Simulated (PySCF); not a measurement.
**One shape, several levels: CH3O3Re (SMILES [CH3][Re](=[O])(=[O])=[O])**

Wanted: a comparison of 6 runs (BLYP/def2-SVP, PBE/def2-SVP, TPSS/def2-SVP, r2SCAN/def2-SVP, revPBE/def2-SVP, CCSD(T)/def2-SVP) of CH3O3Re. 

Program for the calculation: PySCF 2.14.0.

## (1) The molecule

CH3O3Re has 8 atoms, charge 0, and is taken as a singlet. As SMILES, `[CH3][Re](=[O])(=[O])=[O]`. Geometry: a GFN2-xTB relaxation, a rough one for these elements and not checked as a minimum.

Bond lengths: C1–Re2 2.191 Å, Re2–O3 1.653 Å, Re2–O4 1.653 Å, Re2–O5 1.653 Å, C1–H6 1.091 Å, C1–H7 1.091 Å, C1–H8 1.091 Å. Some angles: C1–Re2–O3 95.4°, C1–Re2–O4 95.6°, C1–Re2–O5 95.4°, O3–Re2–O4 119.1°, O3–Re2–O5 119.1°, O4–Re2–O5 119.0°, Re2–C1–H6 109.2°, Re2–C1–H7 109.0°, Re2–C1–H8 109.0°, H6–C1–H7 109.9°.

## (2) A single-point energy at BLYP/def2-SVP (core potential) (run 1)

Input file input.py:

```python
from pyscf import gto, dft

mol = gto.Mole()
mol.atom = [
    ('C', (-0.810130, -0.087490, 0.616320)),
    ('Re', (0.927690, 0.099170, -0.705680)),
    ('O', (1.895910, -0.919170, 0.164380)),
    ('O', (0.166550, -0.474210, -2.056370)),
    ('O', (1.097160, 1.732520, -0.512270)),
    ('H', (-1.121660, -1.132270, 0.653790)),
    ('H', (-0.534360, 0.253490, 1.614840)),
    ('H', (-1.621160, 0.527950, 0.225000)),
]
mol.charge = 0
mol.max_memory = 1860
mol.ecp = {'Re': 'def2-svp'}
mol.verbose = 3
mol.basis = 'def2-svp'
mol.build()

mf = dft.RKS(mol)
mf.xc = 'blyp'
mf.grids.level = 5
mf.conv_tol = 1e-10
mf.kernel()
if not mf.converged:
    mf = mf.newton().run(mf.mo_coeff, mf.mo_occ)

e_final = mf.e_tot
print('Final energy', e_final)
```

The run is started by

```
$ OMP_NUM_THREADS=1 python input.py
```

Standard output:

```text
converged SCF energy = -343.710610338352
Final energy -343.71061033835196
```

It took 30 s on 1 thread of Intel Xeon at 2.70GHz, shared host; peak memory 0.54 GiB.

## (3) A single-point energy at PBE/def2-SVP (core potential) (run 2)

Input file geometry.xyz:

```xyz
8

C     -0.810130    -0.087490     0.616320
Re     0.927690     0.099170    -0.705680
O      1.895910    -0.919170     0.164380
O      0.166550    -0.474210    -2.056370
O      1.097160     1.732520    -0.512270
H     -1.121660    -1.132270     0.653790
H     -0.534360     0.253490     1.614840
H     -1.621160     0.527950     0.225000
```

Input file job.py:

```python
from pyscf import gto, dft

system = gto.M(
    atom='geometry.xyz',
    ecp={'Re': 'def2-svp'},
    basis='def2-svp',
    max_memory=1860,
    verbose=4,
)

mf = dft.RKS(system)
mf.xc = 'pbe'
mf.conv_tol = 1e-10
mf.grids.level = 5
mf.kernel()
if not mf.converged:
    mf = mf.newton().run(mf.mo_coeff, mf.mo_occ)

e_tot = mf.e_tot
print('Final energy', e_tot)
```

The run is started by

```
$ OMP_NUM_THREADS=1 python job.py
```

Standard output:

```text
PySCF version 2.14.0

[... 87 lines left out ...]
converged SCF energy = -343.535289296147
Final energy -343.5352892961469
```

Wall time 32 s (1 thread of Intel Xeon at 2.70GHz, shared host); peak memory 0.54 GiB.

Runs 3 to 5 aren't shown in full; the table further down has their settings and results.

## (4) A single-point energy at CCSD(T)/def2-SVP (core potential) (run 6)

Input file mol.xyz:

```xyz
8

C     -0.810130    -0.087490     0.616320
Re     0.927690     0.099170    -0.705680
O      1.895910    -0.919170     0.164380
O      0.166550    -0.474210    -2.056370
O      1.097160     1.732520    -0.512270
H     -1.121660    -1.132270     0.653790
H     -0.534360     0.253490     1.614840
H     -1.621160     0.527950     0.225000
```

Input file calc.py:

```python
from pyscf import gto, cc

mol = gto.M(
    atom='mol.xyz',
    max_memory=1860,
    verbose=4,
    ecp={'Re': 'def2-svp'},
    basis='def2-svp',
)

mf = mol.RHF()
mf.conv_tol = 1e-10
mf.kernel()
if not mf.converged:
    mf = mf.newton().run(mf.mo_coeff, mf.mo_occ)

mycc = cc.CCSD(mf, frozen=4)
mycc.kernel()
e_t = mycc.ccsd_t()
e_final = mycc.e_tot + e_t
print(f'total energy: {e_final:.8f} hartree')
```

The run is started by

```
$ OMP_NUM_THREADS=1 python calc.py
```

Standard output:

```text
PySCF version 2.14.0

[... 72 lines left out ...]
converged SCF energy = -341.471162774786
[... 12 lines left out ...]
Init t2, MP2 energy = -342.657659604479  E_corr(MP2) -1.18649682969288
[... 15 lines left out ...]
CCSD converged
[... 2 lines left out ...]
total energy: -342.63895745 hartree
```

It took 2.3 min on 1 thread of Intel Xeon at 2.70GHz, shared host; peak memory 0.95 GiB.

## (5) All runs side by side

```
run                              level  integration grid  frozen core orbitals  energy (Eh)  dipole moment (D) of the reference  HOMO energy (eV)  LUMO energy (eV)  wall time
  1     BLYP/def2-SVP (core potential)                 5                     –  -343.710610                                1.53             -7.87             -3.38       30 s
  2      PBE/def2-SVP (core potential)                 5                     –  -343.535289                                1.51             -8.00             -3.52       32 s
  3     TPSS/def2-SVP (core potential)                 5                     –  -343.807726                                1.49             -8.13             -3.47       53 s
  4   r2SCAN/def2-SVP (core potential)                 5                     –  -343.664102                                1.52             -8.44             -3.54       53 s
  5   revPBE/def2-SVP (core potential)                 5                     –  -343.769033                                1.47             -7.93             -3.45       29 s
  6  CCSD(T)/def2-SVP (core potential)                 –                     4  -342.638957                                1.79            -13.51              1.16    2.3 min
```

## (6) What came out

| quantity | value |
| --- | --- |
| run 6: total energy | -342.63896 Eh |
| run 6: dipole moment (Hartree–Fock density) | 1.79 D |
| run 6: HOMO energy (Hartree–Fock orbitals) | -13.51 eV |
| run 6: LUMO energy (Hartree–Fock orbitals) | 1.16 eV |
| run 6: HOMO–LUMO gap (Hartree–Fock orbitals) | 14.67 eV |
| run 6: correlation energy (4 core orbitals frozen) | -1167.8 mEh |
| run 6: (T) correction | -58.85 mEh |
| run 6: T1 diagnostic | 0.020 |

In words: Over runs 1, 2, 3, 4, 5 the dipole moment (its size) runs from 1.47 D (revPBE/def2-SVP) to 1.53 D (BLYP/def2-SVP). Over runs 1, 2, 3, 4, 5 the HOMO–LUMO gap runs from 4.48 eV (PBE/def2-SVP) to 4.90 eV (r2SCAN/def2-SVP). Totals of different functionals can't be ranked against each other. All runs together took 5.5 min, the longest 2.3 min.
